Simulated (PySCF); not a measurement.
# C6H2FNO2: a tour of settings, part 2 of 2

PySCF 2.14.0. Atoms count from 0. The steps go on from the part before.

### 4 Indirect couplings: BHandHLYP/Sadlej pVTZ

Job settings and geometry (Å):

```
{"job": {"kind": "j", "xc": "BHandHLYP", "basis": "Sadlej pVTZ"}, "charge": 0, "multiplicity": 1}
N      3.482307    -0.050462    -0.652210
C      2.362457     0.021103    -0.423226
C      0.983717     0.096286    -0.146087
C      0.234936     1.213451    -0.075233
C     -1.175385     0.897587     0.234599
O     -2.041503     1.656190     0.557263
C     -1.296115    -0.629002     0.076646
F     -2.087944    -1.207092     1.022003
C      0.155729    -1.126096     0.128656
O      0.535139    -2.230483     0.366852
H      0.579637     2.225355    -0.209622
H     -1.731776    -0.867522    -0.905666
```

Method: BHandHLYP/Sadlej pVTZ indirect spin-spin coupling, non-relativistic, gas phase.

Log:

```text
coarse grid: 12080 points
cycle   1  E = -534.2833818298  dE =  2.459e+00  |g| = 1.288e+00  |ddm| = 7.705e+01
cycle   2  E = -533.4009501913  dE =  8.824e-01  |g| = 2.524e+00  |ddm| = 1.254e+01
cycle   3  E = -534.6509325974  dE = -1.250e+00  |g| = 1.054e-01  |ddm| = 9.909e+00
cycle   4  E = -534.6518528941  dE = -9.203e-04  |g| = 9.862e-02  |ddm| = 1.169e+00
cycle   5  E = -534.6536934085  dE = -1.841e-03  |g| = 2.230e-02  |ddm| = 4.155e-01
cycle   6  E = -534.6537830978  dE = -8.969e-05  |g| = 1.192e-02  |ddm| = 1.366e-01
cycle   7  E = -534.6538162711  dE = -3.317e-05  |g| = 3.124e-03  |ddm| = 7.615e-02
cycle   8  E = -534.6538188961  dE = -2.625e-06  |g| = 1.071e-03  |ddm| = 5.613e-02
final grid: 123008 points
cycle   9  E = -534.6746290257  dE = -1.267e-05  |g| = 3.489e-03  |ddm| = 8.744e-01
cycle  10  E = -534.6746264003  dE =  2.625e-06  |g| = 5.212e-03  |ddm| = 1.508e-01
cycle  11  E = -534.6746315860  dE = -5.186e-06  |g| = 6.673e-04  |ddm| = 3.134e-02
cycle  12  E = -534.6746316645  dE = -7.850e-08  |g| = 2.526e-04  |ddm| = 7.363e-03
cycle  13  E = -534.6746316771  dE = -1.261e-08  |g| = 9.505e-05  |ddm| = 2.121e-03
cycle  14  E = -534.6746316791  dE = -2.075e-09  |g| = 3.133e-05  |ddm| = 1.388e-03
cycle  15  E = -534.6746316795  dE = -3.648e-10  |g| = 1.367e-05  |ddm| = 3.568e-04
converged SCF energy = -534.6746316795

Indirect spin-spin couplings (Hz)
  i      j    bonds     total        FC       PSO       DSO        SD
  0 N   10 H    4      1.051     0.941     0.034     0.076         -
  1 C    7 F    4      1.310     1.098     0.155    -0.196     0.254
  1 C   10 H    3      8.483     8.368     0.029     0.086         -
  1 C   11 H    4     -0.225    -0.193     0.108    -0.140         -
  2 C    7 F    3      3.161     4.936    -1.375    -0.207    -0.193
  2 C   10 H    2     -4.583    -2.988    -1.261    -0.333         -
  2 C   11 H    3      0.426     0.470     0.001    -0.045         -
  3 C    7 F    3      1.482     3.277    -1.269    -0.255    -0.271
  3 C   10 H    1    183.575   183.903    -1.268     0.939         -
  3 C   11 H    3      0.308     0.394     0.027    -0.113         -
  4 C    7 F    2     15.439    19.721    -4.959     0.149     0.528
  4 C   10 H    2     -1.064    -0.644    -0.322    -0.099         -
  4 C   11 H    2     -5.751    -5.823    -0.155     0.227         -
  5 O    7 F    3      4.774    -0.663     4.414     0.033     0.991
  5 O   10 H    3     -1.445    -1.515    -0.012     0.081         -
  5 O   11 H    3     -1.103    -1.356     0.125     0.128         -
  6 C    7 F    1   -252.828  -289.303    18.542     1.033    16.900
  6 C   10 H    3      3.467     3.577     0.248    -0.358         -
  6 C   11 H    1    155.620   154.789    -0.567     1.398         -
  7 F    8 C    2     16.611    20.933    -4.894     0.163     0.409
  7 F    9 O    3      4.025    -0.755     3.906     0.027     0.848
  7 F   10 H    4      1.451     2.178     0.606    -1.458     0.126
  7 F   11 H    2     49.195    44.869     8.541    -0.664    -3.552
  8 C   10 H    3     12.209    12.405     0.164    -0.361         -
  8 C   11 H    2     -5.666    -5.742    -0.169     0.244         -
  9 O   10 H    4      1.273     0.939     0.094     0.240         -
  9 O   11 H    3     -1.152    -1.402     0.123     0.126         -
 10 H   11 H    4     -0.419     0.004     0.994    -1.416         -
```

It took 62 s on 1 thread of Intel Xeon Platinum 8259CL at 2.50GHz, shared host; peak memory 1.1 GiB.

It converged, yet the result is unsound: the state lies near a triplet instability (lowest triplet Hessian root 0.040 Eh), which can inflate the couplings, so they are set aside. Its HOMO lies at -10.02 eV, against -6.67 eV in step 3 (OPBE/pcSseg-1), a different level, so the two don't compare directly.

### 5 Indirect couplings: BP86/6-31G

Same as in step 4 but for these lines:

```diff
@@ -1,2 +1,2 @@
-{"job": {"kind": "j", "xc": "BHandHLYP", "basis": "Sadlej pVTZ"}, "charge": 0, "multiplicity": 1}
+{"job": {"kind": "j", "xc": "BP86", "basis": "6-31G", "scf": {"aux": "def2-qzvpp-jkfit"}}, "charge": 0, "multiplicity": 1}
 N      3.482307    -0.050462    -0.652210
```

Method: BP86/6-31G indirect spin-spin coupling, non-relativistic, gas phase.

Log:

```text
final grid: 123008 points
cycle   1  E = -534.2839100407  dE =  2.120e+00  |g| = 1.338e+00  |ddm| = 4.522e+00
cycle   2  E = -528.9410896044  dE =  5.343e+00  |g| = 4.730e+00  |ddm| = 8.338e+00
cycle   3  E = -534.5539451417  dE = -5.613e+00  |g| = 6.034e-01  |ddm| = 7.206e+00
cycle   4  E = -534.6233581188  dE = -6.941e-02  |g| = 3.917e-01  |ddm| = 1.448e+00
cycle   5  E = -534.6423101762  dE = -1.895e-02  |g| = 2.782e-01  |ddm| = 7.300e-01
cycle   6  E = -534.6598966943  dE = -1.759e-02  |g| = 4.788e-02  |ddm| = 3.672e-01
cycle   7  E = -534.6603200914  dE = -4.234e-04  |g| = 2.652e-02  |ddm| = 8.305e-02
cycle   8  E = -534.6604283216  dE = -1.082e-04  |g| = 1.365e-02  |ddm| = 3.343e-02
cycle   9  E = -534.6604628872  dE = -3.457e-05  |g| = 5.776e-03  |ddm| = 1.754e-02
cycle  10  E = -534.6604698079  dE = -6.921e-06  |g| = 1.251e-03  |ddm| = 7.224e-03
cycle  11  E = -534.6604700148  dE = -2.070e-07  |g| = 8.731e-04  |ddm| = 2.439e-03
cycle  12  E = -534.6604702270  dE = -2.122e-07  |g| = 1.022e-04  |ddm| = 1.198e-03
cycle  13  E = -534.6604702277  dE = -7.055e-10  |g| = 9.261e-05  |ddm| = 3.450e-04
cycle  14  E = -534.6604702299  dE = -2.213e-09  |g| = 2.690e-05  |ddm| = 1.691e-04
cycle  15  E = -534.6604702299  dE =  7.617e-12  |g| = 2.617e-05  |ddm| = 5.410e-05
converged SCF energy = -534.6604702299

Indirect spin-spin couplings (Hz)
  i      j    bonds     total        FC       PSO       DSO        SD
  0 N   10 H    4      0.599     0.466     0.064     0.069         -
  1 C    7 F    4      0.760     0.616     0.125    -0.190     0.209
  1 C   10 H    3      5.078     5.013    -0.018     0.083         -
  2 C    7 F    3      1.753     3.914    -1.941    -0.187    -0.033
  2 C   10 H    2     -3.096    -1.553    -1.232    -0.310         -
  2 C   11 H    3      0.834     0.853     0.018    -0.037         -
  3 C    7 F    3      0.708     2.921    -1.837    -0.234    -0.142
  3 C   10 H    1    166.478   166.272    -0.816     1.023         -
  3 C   11 H    3      0.918     0.983     0.040    -0.105         -
  4 C    7 F    2     12.044    17.873    -6.664     0.183     0.652
  4 C   10 H    2     -0.442    -0.062    -0.290    -0.090         -
  4 C   11 H    2     -2.230    -2.406    -0.054     0.230         -
  5 O    7 F    3      7.707     0.112     6.441     0.012     1.142
  5 O   10 H    3     -0.618    -0.463    -0.217     0.063         -
  5 O   11 H    3     -0.611    -1.040     0.320     0.109         -
  6 C    7 F    1   -304.740  -340.853    19.059     1.226    15.828
  6 C   10 H    3      2.184     2.346     0.193    -0.355         -
  6 C   11 H    1    173.700   172.365    -0.142     1.476         -
  7 F    8 C    2     13.344    19.448    -6.787     0.198     0.484
  7 F    9 O    3      6.468     0.056     5.526     0.006     0.879
  7 F   10 H    4      0.761     1.686     0.418    -1.402     0.059
  7 F   11 H    2     53.582    47.981     9.351    -0.373    -3.376
  8 C   10 H    3      8.803     9.001     0.161    -0.359         -
  8 C   11 H    2     -1.841    -2.030    -0.059     0.247         -
  9 O   10 H    4      0.383     0.243    -0.090     0.230         -
  9 O   11 H    3     -0.730    -1.148     0.311     0.107         -
 10 H   11 H    4     -0.822    -0.040     0.607    -1.389         -
```

Wall time 23 s (1 thread of Intel Xeon Platinum 8259CL at 2.50GHz, shared host).

This basis has no tight s functions, so the Fermi-contact terms are rough.

Couplings of 1 Hz or more over one to four bonds, nine at most for each number (isotopes 13C, 19F, 1H, 15N, 17O):

| pair | bonds | J (Hz) | Fermi contact (Hz) | dihedral (°) |
| --- | --- | --- | --- | --- |
| C6–F7 | 1 | -304.7 | -340.9 | – |
| C6–H11 | 1 | 173.7 | 172.4 | – |
| C3–H10 | 1 | 166.5 | 166.3 | – |
| F7–H11 | 2 | 53.6 | 48.0 | – |
| F7–C8 | 2 | 13.3 | 19.4 | – |
| C4–F7 | 2 | 12.0 | 17.9 | – |
| C2–H10 | 2 | -3.1 | -1.6 | – |
| C4–H11 | 2 | -2.2 | -2.4 | – |
| C8–H11 | 2 | -1.8 | -2.0 | – |
| C8–H10 | 3 | 8.8 | 9.0 | 179 |
| O5–F7 | 3 | 7.7 | 0.1 | -38 |
| F7–O9 | 3 | 6.5 | 0.1 | 37 |
| C1–H10 | 3 | 5.1 | 5.0 | -1 |
| C6–H10 | 3 | 2.2 | 2.3 | 169 |
| C2–F7 | 3 | 1.8 | 3.9 | -141 |

The spin-dipole term was solved for some atoms only; pairs without it lack that part.

The response was solved for the nuclei of F, H alone, so couplings that need other nuclei can be missing.

Quadrupole couplings from the field gradients of the same density:

| atom | isotope | eQq/h (MHz) | η |
| --- | --- | --- | --- |
| O5 | 17O | 11.7 | 0.40 |
| O9 | 17O | 11.5 | 0.41 |
| N0 | 14N | -3.428 | 0.18 |

Shifts (OPBE/pcSseg-1, unscaled) and these couplings together give the proton spectrum at 300 MHz below.

1H NMR δ 7.23 (s, 1H), 5.46 (d, J = 53.6 Hz, 1H).

### 6 Spin-spin couplings: r2SCAN/MINI

Same as in step 5 but for these lines:

```diff
@@ -1,2 +1,2 @@
-{"job": {"kind": "j", "xc": "BP86", "basis": "6-31G", "scf": {"aux": "def2-qzvpp-jkfit"}}, "charge": 0, "multiplicity": 1}
+{"job": {"kind": "j", "xc": "r2SCAN", "basis": "MINI", "scf": {"diis": false, "max_cycle": 58}}, "charge": 0, "multiplicity": 1}
 N      3.482307    -0.050462    -0.652210
```

Method: r2SCAN/MINI indirect spin-spin coupling, non-relativistic, gas phase.

Log:

```text
final grid: 123008 points
cycle   1  E = -530.1744540818  dE =  2.389e+00  |g| = 1.034e+00  |ddm| = 6.400e+00
cycle   2  E = -525.8615479792  dE =  4.313e+00  |g| = 3.899e+00  |ddm| = 6.607e+00
cycle   3  E = -519.7320257334  dE =  6.130e+00  |g| = 4.529e+00  |ddm| = 1.066e+01
cycle   4  E = -476.7681200346  dE =  4.296e+01  |g| = 7.828e+00  |ddm| = 2.748e+01
cycle   5  E = -493.5818281738  dE = -1.681e+01  |g| = 4.532e+00  |ddm| = 3.169e+01
cycle   6  E = -441.3000822134  dE =  5.228e+01  |g| = 5.326e+00  |ddm| = 3.345e+01
cycle   7  E = -469.8563233700  dE = -2.856e+01  |g| = 3.227e+00  |ddm| = 3.496e+01
cycle   8  E = -452.9155527633  dE =  1.694e+01  |g| = 4.202e+00  |ddm| = 3.536e+01
cycle   9  E = -470.5080087658  dE = -1.759e+01  |g| = 3.621e+00  |ddm| = 3.491e+01
cycle  10  E = -452.8034655189  dE =  1.770e+01  |g| = 3.911e+00  |ddm| = 3.505e+01
[... 38 cycles left out ...]
cycle  49  E = -470.9569062120  dE = -1.830e+01  |g| = 3.576e+00  |ddm| = 3.493e+01
cycle  50  E = -452.6557157199  dE =  1.830e+01  |g| = 3.900e+00  |ddm| = 3.493e+01
cycle  51  E = -470.9569062120  dE = -1.830e+01  |g| = 3.576e+00  |ddm| = 3.493e+01
cycle  52  E = -452.6557157199  dE =  1.830e+01  |g| = 3.900e+00  |ddm| = 3.493e+01
cycle  53  E = -470.9569062120  dE = -1.830e+01  |g| = 3.576e+00  |ddm| = 3.493e+01
cycle  54  E = -452.6557157199  dE =  1.830e+01  |g| = 3.900e+00  |ddm| = 3.493e+01
cycle  55  E = -470.9569062120  dE = -1.830e+01  |g| = 3.576e+00  |ddm| = 3.493e+01
cycle  56  E = -452.6557157199  dE =  1.830e+01  |g| = 3.900e+00  |ddm| = 3.493e+01
cycle  57  E = -470.9569062120  dE = -1.830e+01  |g| = 3.576e+00  |ddm| = 3.493e+01
cycle  58  E = -452.6557157199  dE =  1.830e+01  |g| = 3.900e+00  |ddm| = 3.493e+01
SCF not converged, last energy = -452.6557157199
```

Wall time 43 s (1 thread of Intel Xeon Platinum 8259CL at 2.50GHz, shared host).

Diagnosis: The SCF swings between two densities 18.30 Eh apart: plain iteration without DIIS overshoots. Cure: turn DIIS on. Numbers printed on the way are no properties of the molecule.

### 7 What came out

This closing draws on all 2 parts.

| quantity | value |
| --- | --- |
| lowest singlet (B97-2/def2-SVPD) | 2.71 eV (458 nm), f = 0.000 |
| brightest single state of those computed | state 6, 5.45 eV, f = 0.357 |
| lowest triplet | 2.35 eV |
| 13C shifts against TMS (OPBE/pcSseg-1) | 192.1, 188.1, 145.6, 127.7, 113.7, 89.5 ppm |
| 1H shifts against TMS (OPBE/pcSseg-1) | 7.23, 5.46 ppm |
| 15N shifts against NH3 (OPBE/pcSseg-1) | 352.2 ppm |
| 17O shifts against H2O (OPBE/pcSseg-1) | 696.1, 647.7 ppm |
| 19F shifts against CFCl3 (OPBE/pcSseg-1) | -240.8 ppm |
| largest coupling of the table (BP86/6-31G) | 1J(C,F) C6–F7, -304.7 Hz |
| property runs in this session | 5, of which 1 failed and 1 gave unsound results |

**Reading.** Single values in the summary come from the first sound run of each kind (B97-2/def2-SVPD; OPBE/pcSseg-1; BP86/6-31G), which need not be the best level. The first singlet state (HOMO→LUMO 0.98) lies at 2.71 eV and is dark; of the 12 states computed, the strongest absorption comes from state 6 at 5.45 eV. The lowest triplet lies 0.36 eV below the lowest singlet. H10 (hydrogen on a β carbon of a C=C–C=O unit) lies farthest downfield among hydrogen, at 7.23 ppm; olefinic region. At OPBE/pcSseg-1: Shielding is most anisotropic at O5 (span 1487 ppm, paramagnetic term -756 ppm). Of the pairs tabulated at BP86/6-31G, C6–F7 couples most strongly (-304.7 Hz; Fermi contact -340.9 Hz). Couplings across rotatable bonds belong to this one conformer; where others are populated, the observed values are averages. Couplings from bases without tight functions are rough.
